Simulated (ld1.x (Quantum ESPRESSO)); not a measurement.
# Pseudopotential generation for magnesium: ultrasoft, PBEsol

Aim: build the potential from the settings below, then test how well it stands in for the atom: other configurations, scattering, ghost states and the plane-wave cutoff that it needs.

The numbers are computed with ld1.x (Quantum ESPRESSO) 7.5 (PBEsol, scalar-relativistic, spin-unpolarised reference atom).

**1. Settings**

The settings as typed:

- element: magnesium (Mg, Z = 12)
- type: ultrasoft
- frozen core: [He]
- valence charge: 10
- reference configuration: 2s2 2p6 3s2 3p0
- partial waves: 2s (bound): rcut 1.15, rcutus 1.25 bohr; 3s (bound): rcut 1.15, rcutus 1.25 bohr; 2p (bound): rcut 1.15, rcutus 1.45 bohr; 3p (bound, empty): rcut 1.15, rcutus 1.45 bohr; 3d channel at 0.1 Ry: rcut 0.90, rcutus 1.10 bohr
- local potential: all-electron potential smoothed inside 0.95 bohr (lloc = -1)
- core correction: not asked for
- augmentation charge: PSQ, inside the norm-conserving radii

**2. The generation run**

Mg.in reads:

```
 &input
   title='Mg', zed=12., rel=1, dft='PBESOL', iswitch=3,
   config='[Ne] 3s2 3p0 3d-2',
   nld=3, rlderiv=1.60, eminld=-8.0, emaxld=5.0, deld=0.04
 /
 &inputp
   pseudotype=3, tm=.true., lloc=-1, rcloc=0.95,
   nlcc=.false.,
   which_augfun='PSQ', rmatch_augfun_nc=.true.,
   file_pseudopw='Mg.UPF', file_wfcaegen='ae.wfc', file_wfcncgen='nc.wfc', file_beta='beta', file_chi='chi', file_wfcusgen='us.wfc'
 /
5
2S  1  0   2.00   0.00  1.15  1.25  0.0
3S  2  0   2.00   0.00  1.15  1.25  0.0
2P  2  1   6.00   0.00  1.15  1.45  0.0
3P  3  1   0.00   0.00  1.15  1.45  0.0
3D  3  2  -2.00   0.10  0.90  1.10  0.0
 &test
   configts(1)='2s2 2p6 3s2 3p0'
 /
```

Started as:

```bash
ld1.x < Mg.in > Mg.out
```

Output in Mg.out (without the banner and most projector matrices):

```text
     Program LD1 v.7.5

     !!!!!!!!!!!!!!!!!!! WARNING !!!!!!!!!!!!!!!!!!!!!!!
     Message from routine ld1_readin:
     US requires at least two energies per channel 3D
     !!!!!!!!!!!!!!!!!!!!!!!!!!!!!!!!!!!!!!!!!!!!!!!!!!!
     --------------------------- All-electron run ----------------------------

     Mg
     scalar relativistic calculation

     atomic number is 12.00
     dft =PBESOL   lsd =0 sic =0 latt =0  beta=0.20 tr2=1.0E-14
     Exchange-correlation= PBESOL
                           (   1   4  10   8   0   0   0)
     mesh =1129 r(mesh) = 100.99726 a.u. xmin = -7.00 dx = 0.01250
     1 Ry =  13.60569312 eV, c = 137.03599908

     n l     nl                  e(Ry)          e(Ha)          e(eV)
     1 0     1S 1( 2.00)       -92.3614       -46.1807     -1256.6411
     2 0     2S 1( 2.00)        -5.8500        -2.9250       -79.5934
     2 1     2P 1( 6.00)        -3.4214        -1.7107       -46.5510
     3 0     3S 1( 2.00)        -0.3439        -0.1720        -4.6792
     3 1     3P 1( 0.00)        -0.0959        -0.0480        -1.3054

     final scf error:  9.5E-15 reached in  28 iterations

     Etot =    -399.681241 Ry,    -199.840621 Ha,   -5437.940313 eV

     Ekin =     400.031463 Ry,     200.015731 Ha,    5442.705318 eV
     Encl =    -959.622327 Ry,    -479.811163 Ha,  -13056.326892 eV
     Eh   =     191.669192 Ry,      95.834596 Ha,    2607.792209 eV
     Exc  =     -31.759569 Ry,     -15.879784 Ha,    -432.110949 eV

     normalization and overlap integrals

     s(1S/1S) =  1.000000  <r> =   0.1308  <r2> =    0.0231  r(max) =   0.0854
     s(2S/2S) =  1.000000  <r> =   0.6984  <r2> =    0.5875  r(max) =   0.5502
     s(2P/2P) =  1.000000  <r> =   0.6898  <r2> =    0.6120  r(max) =   0.4796
     s(3S/3S) =  1.000000  <r> =   3.1533  <r2> =   11.6604  r(max) =   2.5602
     s(3P/3P) =  1.000000  <r> =   4.5592  <r2> =   25.1389  r(max) =   3.4994

     ------------------------ End of All-electron run ------------------------

     --------------------- Generating US pseudopotential ---------------------

      Generating local potential from pseudized AE potential:
      Matching radius rcloc =   0.9500

      Local pseudo, rcloc= 0.942 Estimated cut-off energy=    27.18 Ry
      Wfc-us  2S rcutus= 1.240  Estimated cut-off energy=    34.45 Ry
      Wfc-us  3S rcutus= 1.240  Estimated cut-off energy=    72.08 Ry
      Wfc-us  2P rcutus= 1.441  Estimated cut-off energy=    40.41 Ry
      Wfc-us  3P rcutus= 1.441  Estimated cut-off energy=    78.46 Ry
      Wfc-us  3D rcutus= 1.094  Estimated cut-off energy=    85.71 Ry

     Q pseudized with Bessel functions
     Expected ecutrho=     477.1267 due to l1=  2   l2=  2

     ------------------- End of pseudopotential generation -------------------

     [... the all-electron block is printed once more ...]


     Computing logarithmic derivative in   1.60218
     Computing logarithmic derivative in   1.60218
     Computing the partial wave expansion
     R is outside the sphere for l=    0 j= 0.00
     R is outside the sphere for l=    0 j= 0.00
     R is outside the sphere for l=    1 j= 0.00
     R is outside the sphere for l=    1 j= 0.00
     R is outside the sphere for l=    2 j= 0.00

     ---------------------- Testing the pseudopotential ----------------------

     Mg
     scalar relativistic calculation

     atomic number is 12.00   valence charge is 10.00
     dft =PBESOL   lsd =0 sic =0 latt =0  beta=0.20 tr2=1.0E-14
     mesh =1129 r(mesh) = 100.99726 xmin = -7.00 dx = 0.01250

     n l     nl             e AE (Ry)        e PS (Ry)    De AE-PS (Ry)
     1 0     2S   1( 2.00)       -5.85000       -5.84995       -0.00005
     2 1     2P   1( 6.00)       -3.42144       -3.42139       -0.00005
     2 0     3S   1( 2.00)       -0.34392       -0.34391       -0.00001
     3 1     3P   1( 0.00)       -0.09594       -0.09594       -0.00000

     eps = 3.4E-15  iter =  4

     Etot =    -399.681241 Ry,    -199.840621 Ha,   -5437.940313 eV
     Etotps =  -125.682270 Ry,     -62.841135 Ha,   -1709.994397 eV

     Ekin =      24.294269 Ry,      12.147134 Ha,     330.540364 eV
     Encl =    -260.692909 Ry,    -130.346455 Ha,   -3546.907724 eV
     Ehrt =      97.834681 Ry,      48.917341 Ha,    1331.108648 eV
     Ecxc =     -16.474071 Ry,      -8.237035 Ha,    -224.141152 eV
     Epseu=      29.355760 Ry,      14.677880 Ha,     399.405467 eV

     ---------------------- End of pseudopotential test ----------------------
```

It took 1.8 s on 1 thread of Neoverse-V2, shared host. This counts the later configuration tests of the new file too.

All-electron and pseudo partial waves u(r) = r·R(r), from the program's wave files:

```csv
r (bohr),3s AE,3s PS,3p AE,3p PS
0.072,0.1223,-0.1296,0.0285,0.0150
0.145,0.0481,-0.2491,0.0773,0.0583
0.217,-0.0620,-0.3450,0.1187,0.1218
0.290,-0.1549,-0.4124,0.1463,0.1967
0.362,-0.2133,-0.4455,0.1593,0.2692
0.435,-0.2392,-0.4452,0.1600,0.3299
0.507,-0.2377,-0.4149,0.1511,0.3680
0.580,-0.2154,-0.3599,0.1349,0.3792
0.652,-0.1790,-0.2895,0.1140,0.3622
0.725,-0.1324,-0.2096,0.0893,0.3197
0.798,-0.0799,-0.1283,0.0624,0.2581
0.870,-0.0252,-0.0517,0.0346,0.1871
0.942,0.0302,0.0183,0.0061,0.1139
1.015,0.0856,0.0818,-0.0228,0.0446
1.088,0.1393,0.1386,-0.0514,-0.0151
1.160,0.1897,0.1896,-0.0791,-0.0630
1.232,0.2371,0.2371,-0.1061,-0.1008
1.305,0.2819,0.2819,-0.1326,-0.1316
1.378,0.3233,0.3233,-0.1581,-0.1580
1.450,0.3607,0.3607,-0.1822,-0.1822
1.522,0.3947,0.3947,-0.2054,-0.2054
1.595,0.4260,0.4260,-0.2278,-0.2278
1.668,0.4541,0.4541,-0.2492,-0.2492
1.740,0.4789,0.4789,-0.2693,-0.2693
1.812,0.5009,0.5009,-0.2885,-0.2885
1.885,0.5207,0.5207,-0.3069,-0.3069
```

**3. Configuration tests**

Mg.test.in reads:

```
 &input
   title='Mg', zed=12., rel=1, dft='PBESOL', iswitch=2,
   config='[Ne] 3s2 3p0 3d-2'
 /
 &test
   file_pseudo='Mg.UPF', nconf=8,
   configts(1)='2s2 2p6 3s2 3p0',
   configts(2)='2s2 2p6 3s1 3p0',
   configts(3)='2s2 2p6 3s0 3p0',
   configts(4)='2s2 2p6 3s1.5 3p0',
   configts(5)='2s2 2p6 3s0 3p2',
   configts(6)='2s1 2p6 3s2 3p0',
   configts(7)='2s2 2p6 3s1 3p1',
   configts(8)='2s2 2p5 3s2 3p0'
 /
```

Started as:

```bash
ld1.x < Mg.test.in > Mg.test.out
```

Mg.test.out, the pseudopotential blocks, each with the warnings that came before it:

```text
     ---------------------- Testing the pseudopotential ----------------------

     Mg
     scalar relativistic calculation

     atomic number is 12.00   valence charge is 10.00
     dft =PBESOL   lsd =0 sic =0 latt =0  beta=0.20 tr2=1.0E-14
     mesh =1129 r(mesh) = 100.99726 xmin = -7.00 dx = 0.01250

     n l     nl             e AE (Ry)        e PS (Ry)    De AE-PS (Ry)
     1 0     2S   1( 2.00)       -5.85000       -5.84995       -0.00005
     2 1     2P   1( 6.00)       -3.42144       -3.42139       -0.00005
     2 0     3S   1( 2.00)       -0.34392       -0.34391       -0.00001
     3 1     3P   1( 0.00)       -0.09594       -0.09594       -0.00000

     eps = 2.2E-15  iter =  5

     Etot =    -399.681241 Ry,    -199.840621 Ha,   -5437.940313 eV
     Etotps =  -125.682271 Ry,     -62.841135 Ha,   -1709.994404 eV

     Ekin =      24.294268 Ry,      12.147134 Ha,     330.540356 eV
     Encl =    -260.692909 Ry,    -130.346455 Ha,   -3546.907722 eV
     Ehrt =      97.834681 Ry,      48.917341 Ha,    1331.108647 eV
     Ecxc =     -16.474071 Ry,      -8.237035 Ha,    -224.141152 eV
     Epseu=      29.355760 Ry,      14.677880 Ha,     399.405468 eV

     ---------------------- End of pseudopotential test ----------------------

     ---------------------- Testing the pseudopotential ----------------------

     Mg
     [...]
     n l     nl             e AE (Ry)        e PS (Ry)    De AE-PS (Ry)
     1 0     2S   1( 2.00)       -6.51610       -6.51718        0.00108
     2 1     2P   1( 6.00)       -4.08671       -4.08757        0.00085
     2 0     3S   1( 1.00)       -0.83126       -0.83132        0.00006
     3 1     3P   1( 0.00)       -0.51525       -0.51495       -0.00030

     eps = 1.7E-15  iter =  7

     Etot =    -399.099104 Ry,    -199.549552 Ha,   -5430.019939 eV
     Etotps =  -125.100107 Ry,     -62.550054 Ha,   -1702.073669 eV
     dEtot_ae =       0.582137 Ry
     dEtot_ps =       0.582163 Ry,   Delta E=      -0.000027 Ry

     [...]
     ---------------------- End of pseudopotential test ----------------------

     ---------------------- Testing the pseudopotential ----------------------

     Mg
     [...]
     n l     nl             e AE (Ry)        e PS (Ry)    De AE-PS (Ry)
     1 0     2S   1( 2.00)       -7.32461       -7.32866        0.00405
     2 1     2P   1( 6.00)       -4.89325       -4.89680        0.00355
     2 0     3S   1( 0.00)       -1.32584       -1.32617        0.00034
     3 1     3P   1( 0.00)       -0.93494       -0.93352       -0.00142

     eps = 1.7E-16  iter =  7

     Etot =    -398.010118 Ry,    -199.005059 Ha,   -5415.203532 eV
     Etotps =  -124.010913 Ry,     -62.005457 Ha,   -1687.254431 eV
     dEtot_ae =       1.671123 Ry
     dEtot_ps =       1.671357 Ry,   Delta E=      -0.000235 Ry

     [...]
     ---------------------- End of pseudopotential test ----------------------

     ---------------------- Testing the pseudopotential ----------------------

     Mg
     [...]
     n l     nl             e AE (Ry)        e PS (Ry)    De AE-PS (Ry)
     1 0     2S   1( 2.00)       -6.16301       -6.16336        0.00035
     2 1     2P   1( 6.00)       -3.73412       -3.73438        0.00026
     2 0     3S   1( 1.50)       -0.57941       -0.57941        0.00001
     3 1     3P   1( 0.00)       -0.29523       -0.29514       -0.00009

     eps = 7.1E-16  iter =  7

     Etot =    -399.451277 Ry,    -199.725638 Ha,   -5434.811491 eV
     Etotps =  -125.452303 Ry,     -62.726151 Ha,   -1706.865529 eV
     dEtot_ae =       0.229964 Ry
     dEtot_ps =       0.229968 Ry,   Delta E=      -0.000004 Ry

     [...]
     ---------------------- End of pseudopotential test ----------------------

     ---------------------- Testing the pseudopotential ----------------------

     Mg
     [...]
     n l     nl             e AE (Ry)        e PS (Ry)    De AE-PS (Ry)
     1 0     2S   1( 2.00)       -6.14092       -6.16558        0.02466  !
     2 1     2P   1( 6.00)       -3.70995       -3.73574        0.02579  !
     2 0     3S   1( 0.00)       -0.46815       -0.47053        0.00238
     3 1     3P   1( 2.00)       -0.19383       -0.19372       -0.00010

     eps = 7.0E-15  iter = 10

     Etot =    -399.157493 Ry,    -199.578747 Ha,   -5430.814358 eV
     Etotps =  -125.156553 Ry,     -62.578276 Ha,   -1702.841650 eV
     dEtot_ae =       0.523748 Ry
     dEtot_ps =       0.525718 Ry,   Delta E=      -0.001970 Ry

     [...]
     ---------------------- End of pseudopotential test ----------------------

     BEWARE! Errors in PS-KS equations
     Warning: n=1, l=0 expected 0 nodes, found 1
     Warning: n=2, l=0 expected 1 nodes, found 2
     Warning: n=2, l=1 expected 0 nodes, found 1
     ---------------------- Testing the pseudopotential ----------------------

     Mg
     [...]
     n l     nl             e AE (Ry)        e PS (Ry)    De AE-PS (Ry)
     1 0     2S   1( 1.00)       -7.59786       -7.86347        0.26561  !
     2 1     2P   1( 6.00)       -5.18456       -5.18456        0.00000
     2 0     3S   1( 2.00)       -1.04126       -1.06813        0.02688  !
     3 1     3P   1( 0.00)       -0.65744       -0.65744        0.00000

     eps = 5.6E-20  iter =  4

     Etot =    -392.978338 Ry,    -196.489169 Ha,   -5346.742668 eV
     Etotps =   -41.107088 Ry,     -20.553544 Ha,    -559.290430 eV
     dEtot_ae =       6.702903 Ry
     dEtot_ps =      84.575182 Ry,   Delta E=     -77.872279 Ry

     [...]
     ---------------------- End of pseudopotential test ----------------------

     ---------------------- Testing the pseudopotential ----------------------

     Mg
     [...]
     n l     nl             e AE (Ry)        e PS (Ry)    De AE-PS (Ry)
     1 0     2S   1( 2.00)       -6.00295       -6.01222        0.00926  !
     2 1     2P   1( 6.00)       -3.57327       -3.58301        0.00974  !
     2 0     3S   1( 1.00)       -0.41340       -0.41402        0.00062
     3 1     3P   1( 1.00)       -0.15111       -0.15088       -0.00023

     eps = 4.5E-15  iter =  9

     Etot =    -399.425888 Ry,    -199.712944 Ha,   -5434.466055 eV
     Etotps =  -125.426546 Ry,     -62.713273 Ha,   -1706.515093 eV
     dEtot_ae =       0.255353 Ry
     dEtot_ps =       0.255725 Ry,   Delta E=      -0.000371 Ry

     [...]
     ---------------------- End of pseudopotential test ----------------------

     BEWARE! Errors in PS-KS equations
     ---------------------- Testing the pseudopotential ----------------------

     Mg
     [...]
     n l     nl             e AE (Ry)        e PS (Ry)    De AE-PS (Ry)
     1 0     2S   1( 2.00)       -7.62589      -10.19328        2.56739  !
     2 1     2P   1( 5.00)       -5.22638       -5.22638        0.00000
     2 0     3S   1( 2.00)       -1.04136       -1.06465        0.02329  !
     3 1     3P   1( 0.00)       -0.65865       -0.65865        0.00000

     eps = 5.6E-24  iter =  6

     Etot =    -395.384873 Ry,    -197.692436 Ha,   -5379.485244 eV
     Etotps =   -48.647738 Ry,     -24.323869 Ha,    -661.886200 eV
     dEtot_ae =       4.296368 Ry
     dEtot_ps =      77.034532 Ry,   Delta E=     -72.738164 Ry

     [...]
     ---------------------- End of pseudopotential test ----------------------
```

2 tests gave no usable energy difference (2s1 2p6 3s2 3p0; 2s2 2p5 3s2 3p0).

Energies count from the reference configuration 2s2 2p6 3s2 3p0; the error is all-electron less pseudo. The frozen-core shift comes from a second all-electron run, not shown, with the core orbitals held at their reference shape; it is that run's ΔE less the relaxed one.

| valence configuration | charge | ΔE all-electron (eV) | error AE − PS (meV) | frozen-core shift (meV) |
| --- | --- | --- | --- | --- |
| 2s2 2p6 3s1 3p0 | +1 | 7.920 | -0.4 | 0.0 |
| 2s2 2p6 3s0 3p0 | +2 | 22.737 | -3.2 | 0.0 |
| 2s2 2p6 3s1.5 3p0 | +0.5 | 3.129 | -0.1 | 0.0 |
| 2s2 2p6 3s0 3p2 | 0 | 7.126 | -27 | 0.0 |
| 2s2 2p6 3s1 3p1 | 0 | 3.474 | -5.0 | 0.0 |

**4. Does it scatter like the atom?**

Taken from the files of the generation run. The phase is arctan(r·u′/u) with u = r·R, unwrapped, with energies in Ry. A pole is an energy at which the radial function vanishes at the test radius. The pseudo phase is shifted by a multiple of π to meet the all-electron one at the reference energy. Levels narrower than the energy grid can be missing from the poles. Left out: s, where the overlap operator is not positive , so their phases aren't trusted. The last column is the largest difference on the grid between −1 and +1 Ry.

| channel | radius (bohr) | reference (Ry) | poles AE | poles PS | window around the reference with phases within 0.05 rad (Ry) | largest difference near zero (rad) |
| --- | --- | --- | --- | --- | --- | --- |
| p | 1.60 | -0.10 | -3.10 | -3.10 | below 1.9 | 0.004 |
| d | 1.60 | 0.10 | none | none | the whole range | 0.000 |

Phases (rad) along the scan:

```
E (Ry)    p AE    p PS    d AE    d PS
 -8.00   1.331   1.327   1.363   1.363
 -7.52   1.320   1.317   1.358   1.358
 -7.04   1.308   1.305   1.352   1.352
 -6.56   1.294   1.290   1.345   1.345
 -6.08   1.276   1.272   1.338   1.338
 -5.60   1.252   1.248   1.330   1.330
 -5.12   1.216   1.212   1.321   1.321
 -4.64   1.155   1.151   1.311   1.311
 -4.16   1.004   0.999   1.300   1.300
 -3.68  -0.005  -0.012   1.288   1.288
 -3.20  -1.507  -1.508   1.274   1.274
 -2.72  -1.706  -1.707   1.257   1.257
 -2.24  -1.785  -1.787   1.238   1.238
 -1.76  -1.838  -1.839   1.215   1.215
 -1.28  -1.884  -1.885   1.188   1.188
 -0.80  -1.931  -1.931   1.154   1.154
 -0.32  -1.983  -1.983   1.111   1.111
  0.16  -2.047  -2.047   1.054   1.054
  0.64  -2.131  -2.132   0.976   0.976
  1.12  -2.247  -2.254   0.865   0.865
  1.60  -2.417  -2.441   0.696   0.696
  2.08  -2.675  -2.744   0.429   0.430
  2.56  -3.050  -3.203   0.029   0.031
  3.04  -3.485  -3.701  -0.436  -0.434
  3.52  -3.850  -4.064  -0.811  -0.809
  4.00  -4.100  -4.289  -1.056  -1.054
  4.48  -4.263  -4.432  -1.213  -1.211
  4.96  -4.374  -4.531  -1.319  -1.317
```

**5. Cutoff and ghost test in a Bessel basis**

This step uses the generator's waves and projectors in a separate script. Basis: spherical Bessel functions vanishing at 20 bohr, q² up to the cutoff; potential fixed at the reference.

No cutoffs are read. The overlap operator is not positive in s (lowest eigenvalue -0.166), so the test is not defined there. The ghost test is not conclusive.

**6. Outcome**

| quantity | value |
| --- | --- |
| cutoffs | not determined |
| bound ghosts | not determined |
| largest test error (AE − PS) | -27 meV, for 2s2 2p6 3s0 3p2 (2 tests unsolved) |
| largest phase difference near zero energy, channels read | 0.004 rad |
| lowest eigenvalue of the overlap (Bessel basis) | -0.166 (s) |
| density cutoff estimated by the generator | 477 Ry |

What this shows: The overlap operator is not positive definite in s, so a plane-wave run would break down once the basis is large enough. By total energies transferability is fair where solved: the largest error is 27 meV on 7.1 eV, for 2s2 2p6 3s0 3p2. Freezing the core alone would shift it much less, so the error comes from the pseudisation. Of the tests 2 gave no usable energy difference, which is a warning in itself. No cutoffs are read. Ghosts could not be judged. Near zero energy the phases of the channels with partial waves that could be evaluated agree within 0.004 rad. All of this concerns the isolated atom, not yet a solid.
